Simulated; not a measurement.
# InPd2: a trial structure relaxed

Aim: relax InPd2 from this start, CaC2 type (I4/mmm, No. 139), and see where it ends.

Computed with an electronic-structure code (DFT PBE, scalar-relativistic, plane waves, PAW, unless a step's input says otherwise).

**1. The structure to begin with**

It takes space group I4/mmm (No. 139, tetragonal). The conventional cell has a = 3.967 Å, b = 3.967 Å, c = 6.506 Å, α = 90.00°, β = 90.00°, γ = 90.00°. In (site symmetry 4/mmm) has 10 Pd at 2.65 to 2.87 Å as nearest neighbours. Around Pd (site symmetry 4mm) lie 1 Pd at 1.21 Å.

Structure file:

```cif
data_structure
_symmetry_space_group_name_H-M 'P 1'
_symmetry_Int_Tables_number 1
_cell_length_a 4.2955
_cell_length_b 4.2955
_cell_length_c 4.2955
_cell_angle_alpha 124.999
_cell_angle_beta 124.999
_cell_angle_gamma 81.541
_cell_volume 51.20
loop_
_atom_site_label
_atom_site_type_symbol
_atom_site_fract_x
_atom_site_fract_y
_atom_site_fract_z
_atom_site_occupancy
In1 In 0.00000 0.00000 0.00000 1
Pd1 Pd 0.59300 0.59300 0.00000 1
Pd2 Pd 0.40700 0.40700 0.00000 1
```

**2. Quick check of gap, pressure and forces**

The input, input.yaml:

```yaml
crystal:
  lattice:
    - [-1.9835131331, 1.9835131331, 3.2531654985]
    - [1.9835131331, -1.9835131331, 3.2531654985]
    - [1.9835131331, 1.9835131331, -3.2531654985]
  atoms:
    - { symbol: In, position: [0.0, 0.0, 0.0] }
    - { symbol: Pd, position: [0.593, 0.593, 0.0] }
    - { symbol: Pd, position: [0.407, 0.407, 0.0] }
basis:
  ecutwfc: 420
kpoints:
  mp_grid: { grid: [6, 6, 6] }
hamiltonian:
  xc: pbe
scf:
  occupations: { method: gaussian, width: 0.1 }
  lower_state_search: "off"
output:
  forces: true
  stress: true
  eigenvalues: true
```

The run is started by

```console
dft run input.yaml --threads 1 --pin off --max-ram 2560MiB --backend cpu --events-out ev --progress --plain --runs-dir out
```

Log (excerpt; [...] marks lines left out):

```text
[...]
SCF converged after 9 iterations
Free energy (F): -19443.100700 eV
[...]
E sigma→0 (E₀):  -19443.095091 eV
Entropy (-TS):   -0.011218 eV (-3.739 meV/atom)
Fermi energy:    18.944080 eV
[...]
--- Forces (eV/Å), atoms counted from 1 ---
  atom   1  In     0.00000000     0.00000000     0.00000000
  atom   2  Pd     0.00000000     0.00000000   492.73839136
  atom   3  Pd     0.00000000     0.00000000  -492.73839136
[...]
--- Stress (GPa, compression-positive) ---
       24.753627       0.000000       0.000000
        0.000000      24.753627       0.000000
        0.000000       0.000000    1898.327217
  P = ⅓ Tr σ = 649.2782 GPa (6492.782 kbar)
--- Band table (eV; the first three rows and the last of 30) ---
[...]
```

Run time: 2.9 s. Hardware: 1 thread of Arm Neoverse V2, shared host; peak memory 0.33 GiB.

The probe gives pressure 649.3 GPa, largest force 492.74 eV/Å, gap on this mesh none (metal). Stress or forces are large, so a loose relaxation on a coarse mesh comes first.

**3. Rough relaxation on the coarse mesh**

input.yaml: that of step 2 with these lines changed.

```diff
@@ -22 +22,6 @@
   eigenvalues: true
+relax:
+  adjacent_minimum: "off"
+  f_tol: 0.04
+  max_steps: 70
+  cell: { stress_tol: 0.4 }
```

The run is started by

```console
dft run input.yaml --threads 1 --pin off --max-ram 2560MiB --backend cpu --events-out ev --progress --plain --runs-dir out
```

Log:

```text
Warning: RAYON_NUM_THREADS=1 ignored (pool sized by the plan → 1); use --threads N
Engine: dft, aarch64-unknown-linux-gnu
Pseudopotentials: kind: paw
Pseudopotential: In, paw, valence charge 13, recommended cutoff 420 eV (normal), In.paw
Pseudopotential: Pd, paw, valence charge 18, recommended cutoff 420 eV (normal), Pd.paw
Functional definition: PBE
  parameter kappa = 0.804
  parameter beta = 0.06672455060314922
  exchange = pbe_x(kappa = kappa, mu = beta*pi^2/3)
  correlation = pbe_c(beta = beta)
Crystal: 3 atoms, lattice volume = 51.196 Å³
Basis set: ecut = 420 eV, 1007 PW (Γ), exchange–correlation on 60×60×60 points (8 copies of the dense FFT grid, shifted against one another)
Bands: 30, of which v1, the nominal top of the filled ones, is band 25 counted from 1 (24 counted from 0)
Symmetry: 16 space group operations
Space group: I4/mmm (ITA 139), of the structure as read, at distance tolerance 3.7e-5 Å
k-points: 30 of 216
Non-local potential: In, projectors of the file, l = 0: 2, l = 1: 2, l = 2: 2, l = 3: 2
Non-local potential: Pd, projectors of the file, l = 0: 2, l = 1: 2, l = 2: 2, l = 3: 1
PAW form: soft (Blöchl's): semilocal exchange-correlation on the pseudo side does not see the compensation charge
PAW one-centre angular grid: In, 590 points (default); XC on 64 Gauss nodes
PAW one-centre angular grid: Pd, 590 points (default); XC on 64 Gauss nodes
Initial density: superposition of atomic densities (neutral atoms: chi_scale 0, normalization atom), corrected by the library's trained network
Initial wavefunctions: pseudopotential atomic-orbital guess
Functional: x = pbe(κ = 0.804, μ = 0.2195149727645171), c = pbe(β = 0.06672455060314922)
SCF iter   1: F=—  HF=-19444.371931 eV  |F-HF|=—  |Δ(HF+E_count)|=         —  Δρ=1.28e-1  dr2=4.16e0  ethr=1.77e-3  ⟨swp⟩=5.9  Hψ=4724  notcnv=0
preconditioner: auto → Kerker (q_TF=auto, 2.708 Å⁻¹)  [metal: Δε(μ)=0.028 eV  Ē_g=15.094 eV  σ=0.100 eV  W_gap=0.16  n_scr=14 (ndim 8)  ℏωp=29.8 eV  f_vac=0.003  D(μ)=3.67/eV (n_scr^D=34)]
SCF iter   2: F=—  HF=-19443.360400 eV  |F-HF|=—  |Δ(HF+E_count)|=    1.01e0  Δρ=6.78e-2  dr2=8.94e-1  ethr=1.77e-3  ⟨swp⟩=2.8  Hψ=2066  notcnv=0  defer=21
SCF iter   3: F=—  HF=-19443.117641 eV  |F-HF|=—  |Δ(HF+E_count)|=   2.43e-1  Δρ=1.05e-2  dr2=8.73e-2  ethr=1.77e-3  ⟨swp⟩=2.0  Hψ=1750  notcnv=0  defer=21
SCF iter   4: F=—  HF=-19443.101718 eV  |F-HF|=—  |Δ(HF+E_count)|=   1.59e-2  Δρ=4.75e-3  dr2=7.11e-3  ethr=1.78e-4  ⟨swp⟩=2.3  Hψ=1310  notcnv=0  defer=19
SCF iter   5: F=—  HF=-19443.100899 eV  |F-HF|=—  |Δ(HF+E_count)|=   8.19e-4  Δρ=1.34e-3  dr2=9.47e-4  ethr=1.45e-5  ⟨swp⟩=2.7  Hψ=1510  notcnv=0  defer=17
SCF iter   6: F=—  HF=-19443.100716 eV  |F-HF|=—  |Δ(HF+E_count)|=   1.83e-4  Δρ=2.99e-4  dr2=5.99e-5  ethr=1.93e-6  ⟨swp⟩=2.2  Hψ=1127  notcnv=0  defer=17
SCF iter   7: F=—  HF=-19443.100701 eV  |F-HF|=—  |Δ(HF+E_count)|=   1.50e-5  Δρ=7.19e-5  dr2=1.86e-6  ethr=1.22e-7  ⟨swp⟩=2.0  Hψ=1268  notcnv=0  defer=17
SCF iter   8: F=—  HF=-19443.100700 eV  |F-HF|=—  |Δ(HF+E_count)|=   3.83e-7  Δρ=2.24e-5  dr2=2.80e-7  ethr=3.79e-9  ⟨swp⟩=2.0  Hψ=1279  notcnv=0  defer=17
SCF iter   9: F=-19443.100700 eV  HF=-19443.100700 eV  |F-HF|=6.30e-9  |Δ(HF+E_count)|=   3.66e-8  Δρ=5.89e-6  dr2=2.07e-8  ethr=2.04e-10  ⟨swp⟩=8.9  Hψ=3743  notcnv=0
SCF 1 converged in 9 iterations: F = -19443.100700 eV  dr2 = 2.07e-8
relax step   1: F+E_penalty+E_count = -19443.10070026 eV  Δ(F+E_penalty+E_count) = +0.000e0 eV  max|allowed force component| = 4.927e2 eV/Å  Δτ_max = 0.0000 Å  P = +649.278 GPa  Ω = 51.196 Å³  (9 SCF iters, dr2 threshold 1.00e-7 eV, accepted)
Crystal: 3 atoms, lattice volume = 52.134 Å³
Basis set: ecut = 420 eV, 1015 PW (Γ), exchange–correlation on 60×60×60 points (8 copies of the dense FFT grid, shifted against one another)
Initial density: handed on by an earlier stage of this run
Initial wavefunctions: those handed on with the density
SCF iter   1: F=—  HF=-19529.446178 eV  |F-HF|=—  |Δ(HF+E_count)|=         —  Δρ=1.72e-1  dr2=1.16e1  ethr=3.10e-3  ⟨swp⟩=5.8  Hψ=3939  notcnv=0
preconditioner: auto → none  [insulator: Δε(μ)=0.134 eV  Ē_g=12.992 eV  σ=0.100 eV  W_gap=0.59  n_scr=14 (ndim 8)  ℏωp=29.5 eV  f_vac=0.000  D(μ)=1.51/eV (n_scr^D=14)  ε∞_Penn≈6.2]
SCF iter   2: F=—  HF=-19527.640027 eV  |F-HF|=—  |Δ(HF+E_count)|=    1.81e0  Δρ=7.25e-2  dr2=6.30e-1  ethr=3.10e-3  ⟨swp⟩=3.1  Hψ=1900  notcnv=0  defer=32
SCF iter   3: F=—  HF=-19527.615404 eV  |F-HF|=—  |Δ(HF+E_count)|=   2.46e-2  Δρ=1.98e-2  dr2=8.07e-2  ethr=1.29e-3  ⟨swp⟩=2.4  Hψ=1935  notcnv=0  defer=26
SCF iter   4: F=—  HF=-19527.631213 eV  |F-HF|=—  |Δ(HF+E_count)|=   1.58e-2  Δρ=2.83e-3  dr2=2.29e-3  ethr=1.65e-4  ⟨swp⟩=2.1  Hψ=1226  notcnv=0  defer=26
SCF iter   5: F=—  HF=-19527.631840 eV  |F-HF|=—  |Δ(HF+E_count)|=   6.27e-4  Δρ=6.72e-4  dr2=2.96e-4  ethr=4.68e-6  ⟨swp⟩=2.0  Hψ=1251  notcnv=0  defer=25
SCF iter   6: F=—  HF=-19527.631808 eV  |F-HF|=—  |Δ(HF+E_count)|=   3.25e-5  Δρ=2.73e-4  dr2=2.83e-5  ethr=6.04e-7  ⟨swp⟩=2.0  Hψ=1386  notcnv=0  defer=25
SCF iter   7: F=—  HF=-19527.631799 eV  |F-HF|=—  |Δ(HF+E_count)|=   9.38e-6  Δρ=4.62e-5  dr2=3.66e-7  ethr=5.78e-8  ⟨swp⟩=2.0  Hψ=1303  notcnv=0  defer=25
SCF iter   8: F=-19527.631799 eV  HF=-19527.631799 eV  |F-HF|=2.66e-8  |Δ(HF+E_count)|=   8.98e-9  Δρ=9.72e-6  dr2=3.07e-8  ethr=6.12e-10  ⟨swp⟩=8.7  Hψ=3822  notcnv=0
SCF 2 converged in 8 iterations: F = -19527.631799 eV  dr2 = 3.07e-8
relax step   2: F+E_penalty+E_count = -19527.63179857 eV  Δ(F+E_penalty+E_count) = -8.453e1 eV  max|allowed force component| = 6.375e1 eV/Å  Δτ_max = 0.1968 Å  P = +128.712 GPa  Ω = 52.134 Å³  energy of the carried Pulay correction = -3.339e-2 eV  (8 SCF iters, dr2 threshold 3.00e-7 eV, accepted)
Crystal: 3 atoms, lattice volume = 55.746 Å³
Basis set: ecut = 420 eV, 1095 PW (Γ), exchange–correlation on 60×60×60 points (8 copies of the dense FFT grid, shifted against one another)
iter 1 solved again at ethr=6.34e-4 eV; its pass at ethr=3.10e-3 eV (dr2=3.10e-1 eV) is discarded
SCF iter   1: F=—  HF=-19532.454203 eV  |F-HF|=—  |Δ(HF+E_count)|=         —  Δρ=2.00e-2  dr2=3.10e-1  ethr=6.34e-4  ⟨swp⟩=1.0  Hψ=4350  notcnv=0
preconditioner: auto → Kerker (q_TF=auto, 2.670 Å⁻¹)  [metal: Δε(μ)=0.046 eV  Ē_g=12.046 eV  σ=0.100 eV  W_gap=0.25  n_scr=14 (ndim 8)  ℏωp=28.6 eV  f_vac=0.000  D(μ)=4.14/eV (n_scr^D=58)]
SCF iter   2: F=—  HF=-19532.399331 eV  |F-HF|=—  |Δ(HF+E_count)|=   5.49e-2  Δρ=1.07e-2  dr2=3.59e-2  ethr=6.33e-4  ⟨swp⟩=2.0  Hψ=1085  notcnv=0
SCF iter   3: F=—  HF=-19532.391203 eV  |F-HF|=—  |Δ(HF+E_count)|=   8.13e-3  Δρ=3.96e-3  dr2=1.14e-2  ethr=7.32e-5  ⟨swp⟩=2.5  Hψ=1683  notcnv=0
SCF iter   4: F=—  HF=-19532.388441 eV  |F-HF|=—  |Δ(HF+E_count)|=   2.76e-3  Δρ=9.21e-4  dr2=3.69e-4  ethr=2.32e-5  ⟨swp⟩=2.3  Hψ=1408  notcnv=0
SCF iter   5: F=—  HF=-19532.388427 eV  |F-HF|=—  |Δ(HF+E_count)|=   1.44e-5  Δρ=1.97e-4  dr2=1.68e-5  ethr=7.54e-7  ⟨swp⟩=2.5  Hψ=1416  notcnv=0
SCF iter   6: F=—  HF=-19532.388412 eV  |F-HF|=—  |Δ(HF+E_count)|=   1.45e-5  Δρ=7.00e-5  dr2=2.76e-6  ethr=3.42e-8  ⟨swp⟩=1.3  Hψ=1039  notcnv=0
SCF iter   7: F=—  HF=-19532.388413 eV  |F-HF|=—  |Δ(HF+E_count)|=   9.19e-7  Δρ=2.23e-5  dr2=3.18e-7  ethr=5.63e-9  ⟨swp⟩=2.0  Hψ=1230  notcnv=0
SCF iter   8: F=-19532.388413 eV  HF=-19532.388413 eV  |F-HF|=5.94e-9  |Δ(HF+E_count)|=   2.16e-9  Δρ=9.08e-6  dr2=3.29e-8  ethr=6.12e-10  ⟨swp⟩=6.4  Hψ=3242  notcnv=0
SCF 3 converged in 8 iterations: F = -19532.388413 eV  dr2 = 3.29e-8
relax step   3: F+E_penalty+E_count = -19532.38841340 eV  Δ(F+E_penalty+E_count) = -4.757e0 eV  max|allowed force component| = 4.614e1 eV/Å  Δτ_max = 0.0120 Å  P = +86.679 GPa  Ω = 55.746 Å³  energy of the carried Pulay correction = -1.565e-1 eV  (8 SCF iters, dr2 threshold 3.00e-7 eV, accepted)
[... from here on, the SCF cycles and remarks between the steps are left out ...]
relax step   4: F+E_penalty+E_count = -19538.55284068 eV  Δ(F+E_penalty+E_count) = -6.164e0 eV  max|allowed force component| = 2.284e1 eV/Å  Δτ_max = 0.0464 Å  P = +40.836 GPa  Ω = 59.056 Å³  energy of the carried Pulay correction = -2.624e-1 eV  (8 SCF iters, dr2 threshold 3.00e-7 eV, accepted)
relax step   5: F+E_penalty+E_count = -19541.92557161 eV  Δ(F+E_penalty+E_count) = -3.373e0 eV  max|allowed force component| = 1.047e1 eV/Å  Δτ_max = 0.0506 Å  P = +16.260 GPa  Ω = 59.373 Å³  energy of the carried Pulay correction = -2.722e-1 eV  (7 SCF iters, dr2 threshold 3.00e-7 eV, accepted)
relax step   6: F+E_penalty+E_count = -19543.67317842 eV  Δ(F+E_penalty+E_count) = -1.748e0 eV  max|allowed force component| = 4.535e0 eV/Å  Δτ_max = 0.0498 Å  P = +6.708 GPa  Ω = 55.982 Å³  energy of the carried Pulay correction = -1.643e-1 eV  (7 SCF iters, dr2 threshold 3.00e-7 eV, accepted)
relax step   7: F+E_penalty+E_count = -19544.33368111 eV  Δ(F+E_penalty+E_count) = -6.605e-1 eV  max|allowed force component| = 2.218e0 eV/Å  Δτ_max = 0.0423 Å  P = +5.569 GPa  Ω = 52.752 Å³  energy of the carried Pulay correction = -5.508e-2 eV  (7 SCF iters, dr2 threshold 3.00e-7 eV, accepted)
relax step   8: F+E_penalty+E_count = -19544.48269362 eV  Δ(F+E_penalty+E_count) = -1.490e-1 eV  max|allowed force component| = 5.665e-1 eV/Å  Δτ_max = 0.0584 Å  P = +0.386 GPa  Ω = 54.227 Å³  energy of the carried Pulay correction = -1.058e-1 eV  (7 SCF iters, dr2 threshold 3.00e-7 eV, accepted)
relax step   9: F+E_penalty+E_count = -19544.50836665 eV  Δ(F+E_penalty+E_count) = -2.567e-2 eV  max|allowed force component| = 1.430e-1 eV/Å  Δτ_max = 0.0134 Å  P = -3.150 GPa  Ω = 54.186 Å³  energy of the carried Pulay correction = -1.044e-1 eV  (6 SCF iters, dr2 threshold 3.00e-7 eV, accepted)
relax step  10: F+E_penalty+E_count = -19544.55265886 eV  Δ(F+E_penalty+E_count) = -4.429e-2 eV  max|allowed force component| = 9.219e-3 eV/Å  Δτ_max = 0.0090 Å  P = -0.131 GPa  Ω = 53.309 Å³  energy of the carried Pulay correction = -7.438e-2 eV  (6 SCF iters, dr2 threshold 3.00e-7 eV, accepted)
relax step  11: F+E_penalty+E_count = -19544.69586182 eV  Δ(F+E_penalty+E_count) = -1.432e-1 eV  max|allowed force component| = 2.878e-2 eV/Å  Δτ_max = 0.0000 Å  P = -1.734 GPa  Ω = 53.309 Å³  stress off target by 5.07e0 GPa  SCF on the basis re-selected at this cell (its energy is not comparable with the rows above)  (7 SCF iters)
relax step  12: F+E_penalty+E_count = -19544.80465062 eV  Δ(F+E_penalty+E_count) = -1.088e-1 eV  max|allowed force component| = 1.490e-1 eV/Å  Δτ_max = 0.0010 Å  P = +2.966 GPa  Ω = 50.541 Å³  energy of the carried Pulay correction = +1.070e-3 eV  (6 SCF iters, dr2 threshold 3.00e-7 eV, accepted)
relax step  13: F+E_penalty+E_count = -19544.83879041 eV  Δ(F+E_penalty+E_count) = -3.414e-2 eV  max|allowed force component| = 2.090e-2 eV/Å  Δτ_max = 0.0120 Å  P = +2.345 GPa  Ω = 50.554 Å³  energy of the carried Pulay correction = +1.007e-3 eV  (6 SCF iters, dr2 threshold 3.00e-7 eV, accepted)
relax step  14: F+E_penalty+E_count = -19544.86317042 eV  Δ(F+E_penalty+E_count) = -2.438e-2 eV  max|allowed force component| = 1.899e-2 eV/Å  Δτ_max = 0.0088 Å  P = +1.663 GPa  Ω = 50.565 Å³  energy of the carried Pulay correction = +8.962e-4 eV  (6 SCF iters, dr2 threshold 3.00e-7 eV, accepted)
relax step  15: F+E_penalty+E_count = -19544.86604372 eV  Δ(F+E_penalty+E_count) = -2.873e-3 eV  max|allowed force component| = 1.487e-2 eV/Å  Δτ_max = 0.0013 Å  P = -0.195 GPa  Ω = 51.267 Å³  energy of the carried Pulay correction = +5.899e-4 eV  (6 SCF iters, dr2 threshold 3.00e-7 eV, accepted)
iter 1 solved again at ethr=1.62e-8 eV; its pass at ethr=3.10e-3 eV (dr2=7.94e-6 eV) is discarded
SCF iter   1: F=—  HF=-19544.865809 eV  |F-HF|=—  |Δ(HF+E_count)|=         —  Δρ=3.69e-4  dr2=7.67e-6  ethr=1.62e-8  ⟨swp⟩=3.7  Hψ=6047  notcnv=0
preconditioner: auto → Kerker (q_TF=auto, 2.708 Å⁻¹)  [metal: Δε(μ)=0.030 eV  Ē_g=11.919 eV  σ=0.100 eV  W_gap=0.17  n_scr=14 (ndim 8)  ℏωp=29.8 eV  f_vac=0.000  D(μ)=1.45/eV (n_scr^D=10)]
SCF iter   2: F=—  HF=-19544.865874 eV  |F-HF|=—  |Δ(HF+E_count)|=   6.46e-5  Δρ=1.87e-4  dr2=1.97e-6  ethr=1.57e-8  ⟨swp⟩=3.0  Hψ=1706  notcnv=0
SCF iter   3: F=—  HF=-19544.865895 eV  |F-HF|=—  |Δ(HF+E_count)|=   2.09e-5  Δρ=2.76e-5  dr2=7.98e-8  ethr=4.02e-9  ⟨swp⟩=2.3  Hψ=1459  notcnv=0
iter 4 did not close the SCF: its close was put off for the readings that it lacked (scf_convergence_deferred on its scf_iter line)
SCF iter   4: F=-19544.865895 eV  HF=-19544.865895 eV  |F-HF|=7.49e-10  |Δ(HF+E_count)|=   3.29e-7  Δρ=2.22e-6  dr2=1.25e-9  ethr=1.63e-10  ⟨swp⟩=2.1  Hψ=1324  notcnv=0
iter 5 did not close the SCF: its close was put off for the readings that it lacked (scf_convergence_deferred on its scf_iter line)
SCF iter   5: F=-19544.865895 eV  HF=-19544.865895 eV  |F-HF|=5.46e-11  |Δ(HF+E_count)|=   1.08e-9  Δρ=4.11e-7  dr2=1.19e-10  ethr=2.54e-12  ⟨swp⟩=2.7  Hψ=1623  notcnv=0
SCF iter   6: F=-19544.865895 eV  HF=-19544.865895 eV  |F-HF|=0.00e0  |Δ(HF+E_count)|=  7.28e-12  Δρ=1.45e-7  dr2=1.41e-11  ethr=1.00e-12  ⟨swp⟩=2.1  Hψ=2409  notcnv=0
SCF 16 converged in 6 iterations: F = -19544.865895 eV  dr2 = 1.41e-11
relax step  16: F+E_penalty+E_count = -19544.86589503 eV  Δ(F+E_penalty+E_count) = +1.487e-4 eV  max|allowed force component| = 1.498e-2 eV/Å  Δτ_max = 0.0000 Å  P = -0.122 GPa  Ω = 51.267 Å³  stress off target by 2.03e-1 GPa  SCF on the basis re-selected at this cell (its energy is not comparable with the rows above)  (6 SCF iters)
basis re-selected at this cell: Δ(F+E_penalty+E_count) = +1.487e-4 eV, ΔP = +0.074 GPa vs the last step (what re-selecting the basis moved, of the pressure what is left beyond the Pulay correction that the steps carried, after the strain that the cell walked since its last selection, with what the two solves' SCF thresholds leave and, on support functions, any second-order correction that the steps lacked; it is no measure of the basis error at this ecutwfc). This SCF's stress stands 2.03e-1 GPa from its target on what of the cell is left free (relax.cell.stress_tol is 4.00e-1 GPa) and its largest allowed force component is 1.50e-2 eV/Å (relax.f_tol is 4.00e-2 eV/Å): within both
SCF converged after 6 iterations
Free energy (F): -19544.865895 eV
Harris-Foulkes:  -19544.865895 eV  (|F-HF|=0.00e0)
Internal energy: -19544.858653 eV  (E = F + TS)
E sigma→0 (E₀):  -19544.862274 eV
Entropy (-TS):   -0.007242 eV (-2.414 meV/atom)
Fermi energy:    16.841949 eV
--- Per-component energies (eV) ---
  E_band       = -319.184857
  E_kinetic    = 1274.371260
  E_local      = -4855.256456  (includes V_loc(G=0)·N_el)
  E_nonlocal   = 803.237237
  E_hartree    = 1974.363699
  E_xc         = -553.053018
  E_vxc        = -523.235551  (∫ρ·V_xc dr)
  E_paw        = -11658.455628  (= ΣΔE_a)
  E_vpaw       = -967.029226  (= ΣTr[D̂ρ^β])
  E_aug_tail   = 0.000442  (compensation charges beyond the density's cutoff)
  E_ewald      = -6530.066189
  E_smearing   = -0.007242  (= −TS)
  E_closure    = -0.000000  (closes the sum)
  Σ components = -19544.865895   (vs F -19544.865895, Δ=0.00e0)
--- Forces (eV/Å), atoms counted from 1 ---
  atom   1  In     0.00000000     0.00000000     0.00000000
  atom   2  Pd     0.00000000     0.00000000    -0.01497740
  atom   3  Pd     0.00000000     0.00000000     0.01497740
  max |Σ_I F_I| component: 1.73e-18 eV/Å
--- Stress (GPa, compression-positive) ---
       -0.202737       0.000000       0.000000
        0.000000      -0.202737       0.000000
        0.000000       0.000000       0.040202
  P = ⅓ Tr σ = -0.1218 GPa (-1.218 kbar)
--- Band table (eV; the first three rows and the last of 30) ---
  k-point 0: bands = ["-67.2048", "-67.1786", "-33.0173", "-32.9752", "-32.9752", "-32.8959", "-32.8959", "-32.8893", "2.2452", "2.4021", "2.5156", "2.5252", "2.5252", "7.7714", "12.4762", "12.9716", "14.0611", "14.2974", "14.3856", "14.3856", "14.4751", "14.4751", "14.5785", "15.6362", "18.1272", "19.4888", "24.2618", "24.2618", "26.1714", "26.1714"]
  k-point 1: bands = ["-67.2016", "-67.1809", "-33.0184", "-32.9830", "-32.9689", "-32.9149", "-32.8972", "-32.8832", "2.3529", "2.4488", "2.4612", "2.4802", "2.4952", "8.5415", "12.9387", "13.2595", "13.2695", "13.7016", "14.1473", "14.2403", "14.4897", "14.7580", "15.1172", "15.7520", "19.3078", "19.9698", "21.2228", "22.2808", "23.7054", "24.2121"]
  k-point 2: bands = ["-67.1953", "-67.1855", "-33.0179", "-32.9987", "-32.9551", "-32.9454", "-32.8997", "-32.8821", "2.3365", "2.4200", "2.4393", "2.5360", "2.5849", "10.3094", "13.0169", "13.1738", "13.4142", "13.6545", "13.8454", "14.3486", "14.4227", "14.9294", "15.4294", "15.8168", "18.8828", "20.5459", "21.2796", "21.4071", "22.1300", "22.9691"]
  k-point 29: bands = ["-67.2005", "-67.1829", "-32.9806", "-32.9806", "-32.9563", "-32.9509", "-32.8904", "-32.8904", "2.2398", "2.3729", "2.5181", "2.5185", "2.5185", "8.9772", "11.1510", "12.9002", "13.1564", "13.7977", "13.7977", "14.2611", "14.7264", "15.5809", "15.5809", "15.6601", "16.0754", "21.2610", "21.2610", "25.2825", "26.9563", "27.2303"]
--- Relaxed structure (14 steps of the walk, 14 accepted, 2 SCFs on fresh bases) ---
  F+E_penalty+E_count = -19544.86589503 eV   max|allowed force component| = 1.498e-2 eV/Å   (the final SCF, on the basis selected at the relaxed cell)
  cell:  # Å, volume = 51.2672 Å³
    - [-1.6936586339286852, 1.6936586339286852, 4.468148783154775]
    - [1.6936586339286852, -1.6936586339286852, 4.468148783154775]
    - [1.6936586339286852, 1.6936586339286852, -4.468148783154775]
  atoms:
    - { symbol: In, position: [1.1775754039816945e-18, 1.1775754039816945e-18, -7.332839491434382e-36] }
    - { symbol: Pd, position: [0.663000420820944, 0.663000420820944, 4.0317791922083046e-35] }
    - { symbol: Pd, position: [0.33699957917905576, 0.33699957917905576, 1.371501816486235e-35] }
```

It took 42 s on 1 thread of Arm Neoverse V2, shared host; peak memory 0.36 GiB.

The steps of the relaxation:

```csv
step,energy from step 1 (eV/cell),largest force component (eV/Å),pressure (GPa),volume (Å³)
1,0.0000,492.7384,649.28,51.20
2,-84.5311,63.7466,128.71,52.13
3,-89.2877,46.1420,86.68,55.75
4,-95.4521,22.8419,40.84,59.06
5,-98.8249,10.4721,16.26,59.37
6,-100.5725,4.5345,6.71,55.98
7,-101.2330,2.2179,5.57,52.75
8,-101.3820,0.5665,0.39,54.23
9,-101.4077,0.1430,-3.15,54.19
10,-101.4520,0.0092,-0.13,53.31
11,-101.5952,0.0288,-1.73,53.31
12,-101.7040,0.1490,2.97,50.54
13,-101.7381,0.0209,2.34,50.55
14,-101.7625,0.0190,1.66,50.56
15,-101.7653,0.0149,-0.20,51.27
16,-101.7652,0.0150,-0.12,51.27
```

Step 1 is the start. Steps 11, 16 each repeat the geometry before them on a plane-wave basis chosen anew, so the energy can jump there without any move.

Lengths and angles in the start's conventional setting:

|  | before | after | change |
| --- | --- | --- | --- |
| a (Å) | 3.967 | 3.387 | -14.6 % |
| b (Å) | 3.967 | 3.387 | -14.6 % |
| c (Å) | 6.506 | 8.936 | +37.3 % |
| volume (Å³/atom) | 17.07 | 17.09 | +0.1 % |
| shortest distance (Å) | 1.210 | 2.803 | +131.6 % |
| space group (0.01 Å) | I4/mmm | I4/mmm | same |

Forces and stress were held to the start's 16 operations: a distortion of lower symmetry was not tested.

[end of part 1 of 3]
